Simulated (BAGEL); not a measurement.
# AlGeH4F (SMILES [F][AlH][GeH3]): HF/def2-SVPD (density fitting with qzvpp-jkfit)

What is the vertical singlet–triplet gap of AlGeH4F at HF/def2-SVPD (density fitting with qzvpp-jkfit)? 

Program for the calculation: BAGEL 1.2.2.

1 further run of the same task is left out (it didn't finish).

## Step 1: The molecule

AlGeH4F has 7 atoms, charge 0, and is taken as a singlet. As SMILES, `[F][AlH][GeH3]`. Geometry: relaxed at PBE0-D4/def2-TZVP.

Bond lengths: F1–Al2 1.652 Å, Al2–Ge3 2.469 Å, Al2–H4 1.581 Å, Ge3–H5 1.542 Å, Ge3–H6 1.538 Å, Ge3–H7 1.540 Å. Angles: F1–Al2–Ge3 116.9°, F1–Al2–H4 116.2°, Ge3–Al2–H4 126.9°, Al2–Ge3–H5 110.5°, Al2–Ge3–H6 112.6°, Al2–Ge3–H7 111.5°, H5–Ge3–H6 107.3°, H5–Ge3–H7 106.7°, H6–Ge3–H7 107.9°.

## Step 2: The energy at HF/def2-SVPD (density fitting with qzvpp-jkfit)

The input, calc.json:

```json
{ "bagel": [

{
  "title": "molecule",
  "basis": "def2-svpd.json",
  "df_basis": "qzvpp-jkfit",
  "angstrom": "true",
  "geometry": [
    { "atom": "F", "xyz": [      -2.002000,      -1.487800,       0.716500 ] },
    { "atom": "Al", "xyz": [      -0.491500,      -1.327100,       0.066600 ] },
    { "atom": "Ge", "xyz": [       0.428200,       0.960300,      -0.065100 ] },
    { "atom": "H", "xyz": [       0.204000,      -2.659900,      -0.422600 ] },
    { "atom": "H", "xyz": [       0.095700,       1.599200,      -1.428000 ] },
    { "atom": "H", "xyz": [      -0.136400,       1.887000,       1.024800 ] },
    { "atom": "H", "xyz": [       1.963300,       0.960200,       0.062300 ] }
  ]
},

{ "title": "hf" },

{ "title": "print", "file": "orbitals.molden", "orbitals": "true" }

]}
```

The basis set def2-SVPD is read from a file made from the Basis Set Exchange's data (not shown).

The run is started by

```
BAGEL_NUM_THREADS=1 BAGEL calc.json > calc.out
```

What it wrote:

```text
* using 1 threads per process

  ===============================================================
  ===============================================================

  *** Geometry ***

  { "atom" : "F", "xyz" : [     -3.783232,     -2.811535,      1.353989 ] },
  { "atom" : "Al", "xyz" : [     -0.928800,     -2.507856,      0.125856 ] },
  { "atom" : "Ge", "xyz" : [      0.809181,      1.814704,     -0.123021 ] },
  { "atom" : "H", "xyz" : [      0.385504,     -5.026483,     -0.798598 ] },
  { "atom" : "H", "xyz" : [      0.180847,      3.022050,     -2.698529 ] },
  { "atom" : "H", "xyz" : [     -0.257759,      3.565913,      1.936591 ] },
  { "atom" : "H", "xyz" : [      3.710099,      1.814515,      0.117730 ] },

  Number of auxiliary basis functions:      543

  Since a DF basis is specified, we compute 2- and 3-index integrals:
    o Being stored without compression. Storage requirement is 0.059 GB

  Number of basis functions:      117
  Number of electrons      :       58

    * METHOD: MOLECULE                             0.29

  *** RHF ***

  === Nuclear Repulsion ===
   223.9502858712

      * DIIS with orbital gradients will be used.

  === RHF iteration (def2-svpd.json) ===
      0      -2418.44887533          0.01718759           0.13
      1      -2418.58334559          0.01383380           0.13
      2      -2418.70525756          0.00129130           0.12
      3      -2418.70720902          0.00028039           0.12
      4      -2418.70726766          0.00010098           0.13
      5      -2418.70727598          0.00002045           0.13
      6      -2418.70727648          0.00000444           0.12
      7      -2418.70727651          0.00000123           0.13
      8      -2418.70727651          0.00000034           0.13
      9      -2418.70727651          0.00000009           0.13
     10      -2418.70727651          0.00000004           0.13
     11      -2418.70727651          0.00000001           0.13
     12      -2418.70727651          0.00000000           0.13
    * SCF iteration converged.

    * Permanent dipole moment:
           (   -0.517175,    -0.013255,     0.206371) a.u.

    * METHOD: HF                                   1.96

    * METHOD: PRINT                                0.02

  ===============================================================
```

Run time: 2.5 s. Hardware: 1 thread of Arm Neoverse V2, shared host; peak memory 0.19 GiB.

## Step 3: The triplet

The input, input.json:

```json
{ "bagel" : [

{
  "title" : "molecule",
  "basis" : "def2-svpd.json",
  "df_basis" : "qzvpp-jkfit",
  "angstrom" : "true",
  "geometry" : [
    { "atom" : "F", "xyz" : [   -2.002000,   -1.487800,    0.716500 ] },
    { "atom" : "Al", "xyz" : [   -0.491500,   -1.327100,    0.066600 ] },
    { "atom" : "Ge", "xyz" : [    0.428200,    0.960300,   -0.065100 ] },
    { "atom" : "H", "xyz" : [    0.204000,   -2.659900,   -0.422600 ] },
    { "atom" : "H", "xyz" : [    0.095700,    1.599200,   -1.428000 ] },
    { "atom" : "H", "xyz" : [   -0.136400,    1.887000,    1.024800 ] },
    { "atom" : "H", "xyz" : [    1.963300,    0.960200,    0.062300 ] }
  ]
},
{
  "title" : "uhf",
  "nopen" : 2
},
{
  "title" : "print",
  "file" : "orbitals.molden",
  "orbitals" : "true"
}

]}
```

The basis set def2-SVPD is read from a file made from the Basis Set Exchange's data (not shown).

The run is started by

```
BAGEL_NUM_THREADS=1 BAGEL input.json > input.out
```

What it wrote:

```text
* using 1 threads per process

  ===============================================================
  ===============================================================

  *** Geometry ***

  { "atom" : "F", "xyz" : [     -3.783232,     -2.811535,      1.353989 ] },
  { "atom" : "Al", "xyz" : [     -0.928800,     -2.507856,      0.125856 ] },
  { "atom" : "Ge", "xyz" : [      0.809181,      1.814704,     -0.123021 ] },
  { "atom" : "H", "xyz" : [      0.385504,     -5.026483,     -0.798598 ] },
  { "atom" : "H", "xyz" : [      0.180847,      3.022050,     -2.698529 ] },
  { "atom" : "H", "xyz" : [     -0.257759,      3.565913,      1.936591 ] },
  { "atom" : "H", "xyz" : [      3.710099,      1.814515,      0.117730 ] },

  Number of auxiliary basis functions:      543

  Since a DF basis is specified, we compute 2- and 3-index integrals:
    o Being stored without compression. Storage requirement is 0.059 GB

  Number of basis functions:      117
  Number of electrons      :       58

    * METHOD: MOLECULE                             0.29

  *** Open-shell HF ***

  === Nuclear Repulsion ===
   223.9502858712

      * DIIS with orbital gradients will be used.

  === UHF iteration (def2-svpd.json) ===
      0      -2418.25178652          0.03502828           0.26
      1      -2418.39474873          0.02984248           0.26
      2      -2418.48081197          0.01840403           0.25
      3      -2418.54861765          0.00171510           0.25
      4      -2418.55096452          0.00088591           0.26
      5      -2418.55208215          0.00047480           0.25
      6      -2418.55265510          0.00016091           0.27
      7      -2418.55276247          0.00008194           0.28
      8      -2418.55280194          0.00005254           0.27
      9      -2418.55281913          0.00003233           0.26
     10      -2418.55282579          0.00001841           0.25
     11      -2418.55282717          0.00000882           0.27
     12      -2418.55282727          0.00000444           0.28
     13      -2418.55282730          0.00000319           0.27
     14      -2418.55282733          0.00000200           0.26
     15      -2418.55282733          0.00000126           0.25
     16      -2418.55282734          0.00000087           0.26
     17      -2418.55282734          0.00000063           0.26
     18      -2418.55282734          0.00000044           0.27
     19      -2418.55282734          0.00000021           0.26
     20      -2418.55282734          0.00000011           0.25
     21      -2418.55282734          0.00000007           0.26
     22      -2418.55282734          0.00000005           0.27
     23      -2418.55282734          0.00000004           0.26
     24      -2418.55282734          0.00000003           0.26
     25      -2418.55282734          0.00000002           0.27
     26      -2418.55282734          0.00000001           0.28
     27      -2418.55282734          0.00000001           0.27
    * SCF iteration converged.

    * S^2 (UHF) is 2.0078

    * Permanent dipole moment:
           (   -0.876991,    -1.226963,     0.371593) a.u.

    * METHOD: UHF                                  7.67

    * METHOD: PRINT                                0.02

  ===============================================================
```

It took 8.4 s on 1 thread of Arm Neoverse V2, shared host; peak memory 0.19 GiB.

## Step 4: What came out

At HF/def2-SVPD (density fitting with qzvpp-jkfit):

| quantity | value |
| --- | --- |
| singlet: total energy | -2418.70728 Eh |
| singlet: dipole moment | 1.42 D |
| singlet: HOMO energy | -10.47 eV |
| singlet: LUMO energy | 0.98 eV |
| singlet: HOMO–LUMO gap | 11.45 eV |
| triplet: total energy | -2418.55283 Eh |
| triplet: dipole moment | 3.95 D |
| triplet: ⟨S²⟩ | 2.008 |
| vertical energy of the triplet above the singlet | 4.203 eV |

In words: At this shape the triplet lies 4.20 eV (406 kJ/mol) above the singlet.
